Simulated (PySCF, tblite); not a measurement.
# C42H22: electronic excitations, NMR shifts

Wanted: electronic excitations, NMR shifts for C42H22 (`c1ccc2c(c1)ccc1ccc3ccc4ccc5c6cccc7c8cccc9ccc%10ccc(c5c4c3c12)c(c76)c%10c98`).

Programs: tblite 0.8.0 and PySCF 2.14.0, with routines of our own; each step states its level. All values are computed. Atoms count from 0.

## Step 1: The system as given

64 atoms, charge 0, multiplicity 1; geometry from: force field, distance geometry or constructed start.

## Step 2: Relaxing the molecule with GFN2-xTB

The job: settings as JSON, then the geometry in Å.

```
{"job": {"kind": "relax", "xc": "GFN2-xTB", "basis": "xTB"}, "charge": 0, "multiplicity": 1}
C     -1.013700    -1.101600     3.110700
C     -1.359800     0.122200     2.544800
C     -1.945200     0.159100     1.287200
C     -2.194800    -0.994500     0.503700
C     -1.940300    -2.233900     1.167300
C     -1.330200    -2.271600     2.426200
C     -2.330500    -3.424200     0.561800
C     -3.039000    -3.404100    -0.624200
C     -3.273700    -2.209200    -1.304800
C     -4.085000    -2.246000    -2.438000
C     -4.392600    -1.079100    -3.120500
C     -3.767800     0.119400    -2.783100
C     -4.128500     1.268600    -3.484900
C     -3.513800     2.480700    -3.219100
C     -2.425300     2.543800    -2.355300
C     -1.817200     3.776600    -2.131900
C     -0.714800     3.887800    -1.296500
C     -0.102700     2.742100    -0.771500
C      1.013800     2.808300     0.217100
C      1.328100     4.001700     0.892200
C      2.329300     4.051900     1.841600
C      3.047500     2.898000     2.137700
C      2.791300     1.663200     1.512700
C      3.538100     0.468400     1.795900
C      4.578900     0.410000     2.767100
C      5.306300    -0.755400     3.007000
C      5.042400    -1.897500     2.273500
C      4.031100    -1.892900     1.311100
C      3.777700    -3.051200     0.569200
C      2.786500    -3.060900    -0.399200
C      2.020300    -1.918400    -0.641100
C      1.042000    -1.931500    -1.633700
C      0.239600    -0.816500    -1.840700
C      0.349200     0.326500    -1.025500
C     -0.598800     1.481400    -1.171900
C     -1.929200     1.367600    -1.738200
C     -2.788000     0.172100    -1.761300
C     -2.729900    -0.977600    -0.846100
C      1.434200     0.405500    -0.119400
C      1.733000     1.625300     0.542100
C      2.237500    -0.739100     0.112700
C      3.275400    -0.719000     1.079800
H     -0.538700    -1.141600     4.084200
H     -1.155100     1.043700     3.084600
H     -2.244000     1.141500     0.914900
H     -1.100700    -3.221800     2.899200
H     -2.149200    -4.379500     1.055100
H     -3.418300    -4.347100    -1.015800
H     -4.534900    -3.176200    -2.770700
H     -5.097700    -1.126100    -3.940400
H     -4.916200     1.230800    -4.234100
H     -3.863000     3.373000    -3.732300
H     -2.218100     4.680500    -2.589400
H     -0.328900     4.879400    -1.110000
H      0.773600     4.916300     0.708100
H      2.556900     4.982600     2.352700
H      3.838400     2.991300     2.880800
H      4.843000     1.280700     3.366300
H      6.097300    -0.759000     3.760000
H      5.625800    -2.794700     2.462300
H      4.352000    -3.956000     0.740200
H      2.620400    -3.972000    -0.974900
H      0.886100    -2.812100    -2.250900
H     -0.495000    -0.864100    -2.636400
```

The run is started by

```sh
$ OMP_NUM_THREADS=4 python large_run.py task.json out
```

The driver reads the jobs from task.json and runs them one after another.

What it wrote:

```text
step      E/eV     max force
  0   -2754.60249    2.146
  1   -2754.91606    1.261
  2   -2755.00256    0.380
  3   -2755.03704    0.289
  4   -2755.09244    0.310
  5   -2755.13087    0.324
  6   -2755.17047    0.294
  7   -2755.19632    0.224
  8   -2755.21492    0.232
  9   -2755.22743    0.196
 10   -2755.23748    0.146
 11   -2755.24684    0.148
 12   -2755.25591    0.164
 13   -2755.26352    0.156
 14   -2755.26910    0.104
 15   -2755.27352    0.103
 16   -2755.27794    0.119
 17   -2755.28240    0.108
 18   -2755.28619    0.090
 19   -2755.28911    0.073
 20   -2755.29162    0.085
 21   -2755.29409    0.094
 22   -2755.29652    0.079
 23   -2755.29897    0.076
 24   -2755.30179    0.090
 25   -2755.30523    0.098
 26   -2755.30890    0.087
 27   -2755.31216    0.075
 28   -2755.31492    0.081
 29   -2755.31751    0.080
 30   -2755.32013    0.080
 31   -2755.32264    0.082
 32   -2755.32508    0.078
 33   -2755.32775    0.086
 34   -2755.33075    0.103
 35   -2755.33368    0.083
 36   -2755.33615    0.069
 37   -2755.33833    0.073
 38   -2755.34056    0.071
 39   -2755.34296    0.081
 40   -2755.34533    0.069
 41   -2755.34759    0.076
 42   -2755.34982    0.075
 43   -2755.35205    0.075
 44   -2755.35413    0.083
 45   -2755.35597    0.071
 46   -2755.35769    0.076
 47   -2755.35948    0.078
 48   -2755.36142    0.070
 49   -2755.36341    0.088
 50   -2755.36537    0.077
 51   -2755.36736    0.065
 52   -2755.36944    0.065
 53   -2755.37145    0.065
 54   -2755.37313    0.052
 55   -2755.37441    0.052
 56   -2755.37551    0.052
 57   -2755.37668    0.052
 58   -2755.37808    0.055
 59   -2755.37964    0.056
 60   -2755.38110    0.057
 61   -2755.38239    0.050
 62   -2755.38366    0.051
 63   -2755.38508    0.060
 64   -2755.38664    0.067
 65   -2755.38819    0.057
 66   -2755.38957    0.051
 67   -2755.39078    0.052
 68   -2755.39192    0.052
 69   -2755.39307    0.049
 70   -2755.39427    0.054
 71   -2755.39561    0.065
 72   -2755.39706    0.061
 73   -2755.39855    0.071
 74   -2755.39991    0.064
 75   -2755.40113    0.055
 76   -2755.40232    0.052
 77   -2755.40348    0.060
 78   -2755.40451    0.054
 79   -2755.40547    0.050
 80   -2755.40647    0.041
 81   -2755.40764    0.055
 82   -2755.40891    0.059
 83   -2755.41008    0.053
 84   -2755.41108    0.052
 85   -2755.41200    0.041
 86   -2755.41287    0.042
 87   -2755.41371    0.042
 88   -2755.41452    0.047
 89   -2755.41538    0.046
 90   -2755.41632    0.044
 91   -2755.41724    0.046
 92   -2755.41810    0.038
 93   -2755.41899    0.042
 94   -2755.42003    0.047
 95   -2755.42116    0.049
 96   -2755.42222    0.049
 97   -2755.42320    0.047
 98   -2755.42418    0.049
 99   -2755.42517    0.048
100   -2755.42608    0.041
101   -2755.42689    0.040
102   -2755.42772    0.053
103   -2755.42866    0.063
104   -2755.42968    0.058
105   -2755.43060    0.053
106   -2755.43139    0.039
107   -2755.43209    0.037
108   -2755.43271    0.037
109   -2755.43321    0.034
110   -2755.43358    0.033
111   -2755.43390    0.030
112   -2755.43425    0.028
113   -2755.43467    0.031
114   -2755.43513    0.036
115   -2755.43560    0.038
116   -2755.43606    0.035
117   -2755.43651    0.028
118   -2755.43695    0.028
119   -2755.43738    0.031
120   -2755.43784    0.030
121   -2755.43834    0.031
122   -2755.43887    0.031
123   -2755.43942    0.038
124   -2755.43996    0.034
125   -2755.44049    0.034
126   -2755.44106    0.038
127   -2755.44167    0.039
128   -2755.44231    0.035
129   -2755.44292    0.033
130   -2755.44345    0.031
131   -2755.44386    0.032
132   -2755.44420    0.026
133   -2755.44453    0.027
134   -2755.44489    0.026
135   -2755.44530    0.028
136   -2755.44571    0.029
137   -2755.44611    0.031
138   -2755.44649    0.028
139   -2755.44689    0.029
140   -2755.44732    0.034
141   -2755.44775    0.034
142   -2755.44817    0.031
143   -2755.44858    0.026
144   -2755.44900    0.026
145   -2755.44945    0.030
146   -2755.44995    0.034
147   -2755.45049    0.037
148   -2755.45102    0.033
149   -2755.45150    0.036
150   -2755.45192    0.037
151   -2755.45235    0.032
152   -2755.45283    0.036
153   -2755.45333    0.034
154   -2755.45380    0.030
155   -2755.45421    0.028
156   -2755.45456    0.028
157   -2755.45489    0.029
158   -2755.45522    0.026
159   -2755.45554    0.024
160   -2755.45585    0.025
161   -2755.45615    0.023
162   -2755.45642    0.023
163   -2755.45666    0.024
164   -2755.45689    0.021
165   -2755.45711    0.021
166   -2755.45732    0.020
167   -2755.45752    0.021
168   -2755.45774    0.020
169   -2755.45799    0.022
170   -2755.45825    0.023
171   -2755.45850    0.022
172   -2755.45874    0.020
```

Along the way:

```csv
step,energy from step 0 (eV),largest force (eV/Å)
0,0.0000,2.1467
1,-0.3136,1.2610
2,-0.4001,0.3802
3,-0.4345,0.2893
4,-0.4899,0.3104
5,-0.5284,0.3242
6,-0.5680,0.2940
7,-0.5938,0.2238
8,-0.6124,0.2323
22,-0.6940,0.0797
37,-0.7358,0.0733
51,-0.7649,0.0655
66,-0.7871,0.0504
80,-0.8040,0.0405
95,-0.8187,0.0483
109,-0.8307,0.0342
124,-0.8375,0.0338
138,-0.8440,0.0278
153,-0.8508,0.0340
168,-0.8552,0.0203
169,-0.8555,0.0217
170,-0.8558,0.0230
171,-0.8560,0.0215
172,-0.8562,0.0197
```

Distances of close pairs at the start and the end, largest changes first:

```csv
bond,before (Å),after (Å),change (Å)
C33–C34,1.501,1.440,-0.062
C17–C18,1.493,1.447,-0.046
C36–C37,1.471,1.431,-0.040
C35–C36,1.472,1.436,-0.036
C23–C24,1.425,1.391,-0.034
C28–C29,1.386,1.354,-0.031
C4–C6,1.391,1.421,+0.030
C13–C14,1.391,1.418,+0.027
```

The next job starts from the end point, and lists it.

## Step 3: Electronic excitations: TDDFT BHandHLYP/6-31G*

The job: settings as JSON, then the geometry in Å.

```
{"job": {"kind": "uv", "basis": "6-31G*", "grid": 1, "kgrid": 0, "vcut": 1.5, "nstates": 8, "ntriplets": 3, "tda": false, "delta": ["ip_vertical", "ea_vertical"], "pop": true, "xc": "BHandHLYP"}, "charge": 0, "multiplicity": 1}
C     -0.272565    -0.664880     2.732037
C     -0.967106     0.451936     2.259263
C     -1.719596     0.368511     1.116283
C     -1.793755    -0.829644     0.384804
C     -1.223435    -1.991825     0.954669
C     -0.429200    -1.874260     2.108338
C     -1.508437    -3.258806     0.377571
C     -2.396742    -3.364705    -0.640666
C     -2.914239    -2.208119    -1.284156
C     -3.851505    -2.317677    -2.339683
C     -4.353379    -1.202678    -2.934299
C     -3.797592     0.070536    -2.658964
C     -4.287106     1.239053    -3.296938
C     -3.748527     2.456120    -3.027077
C     -2.565064     2.562355    -2.253275
C     -1.947821     3.808013    -2.005878
C     -0.849299     3.894088    -1.203478
C     -0.174567     2.732898    -0.763069
C      0.946589     2.774836     0.151117
C      1.365839     3.961548     0.753478
C      2.339369     3.951743     1.730456
C      2.924285     2.765937     2.132381
C      2.563868     1.555174     1.546246
C      3.195522     0.300220     1.919374
C      4.071863     0.187811     2.994054
C      4.696337    -1.014231     3.296468
C      4.465102    -2.135498     2.533520
C      3.583827    -2.077902     1.448722
C      3.323910    -3.221549     0.642912
C      2.460595    -3.164779    -0.399124
C      1.762200    -1.966264    -0.702183
C      0.849569    -1.884305    -1.768167
C      0.089052    -0.764541    -1.956080
C      0.215073     0.345508    -1.101326
C     -0.654389     1.489249    -1.194762
C     -1.977011     1.396097    -1.723056
C     -2.738211     0.178833    -1.734650
C     -2.474748    -0.936007    -0.876874
C      1.257456     0.363008    -0.164247
C      1.574526     1.564195     0.535742
C      1.994323    -0.818544     0.082545
C      2.932038    -0.857260     1.147229
H      0.354515    -0.575778     3.606906
H     -0.906898     1.384861     2.800215
H     -2.279703     1.228255     0.781959
H      0.044757    -2.761193     2.504918
H     -1.052281    -4.137154     0.811793
H     -2.702661    -4.332596    -1.012621
H     -4.196676    -3.301663    -2.623153
H     -5.147877    -1.273264    -3.663391
H     -5.131295     1.141503    -3.964701
H     -4.180583     3.359225    -3.434054
H     -2.391551     4.699750    -2.424997
H     -0.461200     4.868039    -0.953658
H      0.921789     4.903977     0.476854
H      2.644433     4.879862     2.191495
H      3.681888     2.798118     2.898544
H      4.277241     1.039089     3.624008
H      5.374276    -1.060356     4.136814
H      4.954358    -3.069801     2.768558
H      3.837912    -4.140980     0.885357
H      2.276535    -4.033936    -1.014538
H      0.740349    -2.732179    -2.428628
H     -0.608942    -0.722265    -2.778848
```

With the program's defaults for keys left out, this is: TDDFT BHandHLYP/6-31G*, vertical, gas phase, core orbitals frozen in the response, virtual orbitals cut by energy.

What it wrote:

```text
start: PBE on a coarse grid of 54328 points
cycle   1  E = -1611.9222365277  dE =  7.892e+00  |g| = 1.039e+00  |ddm| = 1.094e+01
cycle   2  E = -1611.7878471018  dE =  1.344e-01  |g| = 1.260e+00  |ddm| = 3.370e+00
cycle   3  E = -1612.2150555848  dE = -4.272e-01  |g| = 3.179e-01  |ddm| = 2.193e+00
cycle   4  E = -1612.2372446889  dE = -2.219e-02  |g| = 1.638e-01  |ddm| = 6.387e-01
cycle   5  E = -1612.2438752414  dE = -6.631e-03  |g| = 7.321e-02  |ddm| = 2.775e-01
cycle   6  E = -1612.2452507676  dE = -1.376e-03  |g| = 2.508e-02  |ddm| = 1.159e-01
cycle   7  E = -1612.2453620791  dE = -1.113e-04  |g| = 1.546e-02  |ddm| = 4.694e-02
cycle   8  E = -1612.2454287121  dE = -6.663e-05  |g| = 4.070e-03  |ddm| = 2.320e-02
final grid: 237510 points
cycle   9  E = -1612.8346591886  dE = -6.345e-02  |g| = 8.041e-02  |ddm| = 2.514e+00
cycle  10  E = -1612.8365058524  dE = -1.847e-03  |g| = 4.535e-02  |ddm| = 2.717e-01
cycle  11  E = -1612.8369145422  dE = -4.087e-04  |g| = 2.808e-02  |ddm| = 1.067e-01
cycle  12  E = -1612.8371037704  dE = -1.892e-04  |g| = 1.265e-02  |ddm| = 5.469e-02
cycle  13  E = -1612.8371576914  dE = -5.392e-05  |g| = 3.053e-03  |ddm| = 1.860e-02
cycle  14  E = -1612.8371478483  dE =  9.843e-06  |g| = 1.127e-03  |ddm| = 5.112e-03
cycle  15  E = -1612.8371495063  dE = -1.658e-06  |g| = 4.281e-04  |ddm| = 2.250e-03
cycle  16  E = -1612.8371474629  dE =  2.043e-06  |g| = 1.792e-04  |ddm| = 9.889e-04
cycle  17  E = -1612.8371572475  dE = -9.785e-06  |g| = 7.385e-05  |ddm| = 4.636e-04
converged SCF energy = -1612.8371572475
Vertical ionisation energy (delta-SCF) = 6.3052 eV   <S^2> = 0.830

Static polarisability (au): isotropic 432.410, principal 167.401 502.706 627.122

Singlet excitations
state   eV       nm        f      main configurations
  1   3.3562    369.4   0.16264   H->L 0.79
  2   3.4748    356.8   0.00220   H->L+1 0.35, H-1->L 0.30
  3   3.7423    331.3   0.07118   H-1->L 0.26, H-1->L+2 0.17, H-2->L 0.17
  4   3.7662    329.2   0.04898   H-1->L+1 0.25, H-2->L 0.21, H->L+3 0.14
  5   3.8416    322.7   0.09193   H->L+2 0.24, H-1->L+1 0.24, H-3->L 0.12
  6   4.0404    306.9   0.00898   H-2->L+1 0.21, H->L+1 0.18, H-2->L 0.15
  7   4.1329    300.0   0.00201   H->L+2 0.42, H-1->L+1 0.11, H-1->L 0.11
  8   4.2206    293.8   0.04879   H-3->L 0.38, H->L+2 0.14, H-1->L 0.12

Triplet excitations (Tamm-Dancoff, eV): 2.3297 2.6746 3.0113
```

Wall time 6.3 min (4 threads of Arm Neoverse V1, shared host); peak memory 3.4 GiB.

Frontier orbitals and where they lie:

```csv
orbital,eV,atoms
HOMO−4,-7.15,"C5 11 %, C2 9 %, C12 5 %"
HOMO−3,-6.52,"C9 6 %, C16 6 %, C14 6 %"
HOMO−2,-6.40,"C31 7 %, C36 7 %, C3 6 %"
HOMO−1,-6.21,"C37 12 %, C6 10 %, C35 7 %"
HOMO,-5.79,"C28 8 %, C26 8 %, C33 8 %"
LUMO,-0.73,"C34 8 %, C15 7 %, C17 6 %"
LUMO+1,-0.43,"C35 10 %, C37 10 %, C12 9 %"
LUMO+2,-0.14,"C36 8 %, C24 6 %, C9 6 %"
LUMO+3,0.20,"C31 8 %, C32 7 %, C18 6 %"
```

With each of the 8 states as a Gaussian band of 0.4 eV half-width at 1/e, the curve within the window shown has maxima at 337 nm (ε 12,000) L/(mol cm). Beyond the last state computed it falls off for lack of states. The curve at chosen wavelengths:

nm, ε (L/mol/cm) and a bar:
```
      274       1576 ##
      281       2632 #####
      288       3966 #########
      295       5512 #############
      302       7160 #################
      309       8747 ######################
      316      10100 #########################
      323      11092 ############################
      330      11670 #############################
      337      11859 ##############################
      344      11721 ##############################
      351      11320 #############################
      358      10708 ###########################
      365       9923 #########################
      372       8999 ######################
      379       7979 ####################
      386       6910 #################
      393       5843 ##############
      400       4827 ###########
      407       3898 #########
      414       3082 ######
      421       2389 ####
      428       1818 ###
      435       1360 ##
      442       1003 #
      449        729
```

Ground-state properties from the same run:

```csv
property,computed
dipole moment (D),0.27
polarisability (Å³),64.08
HOMO–LUMO gap (eV),5.06
−ε(HOMO) (eV),5.79
```

(Part 1 of 2 ends here.)
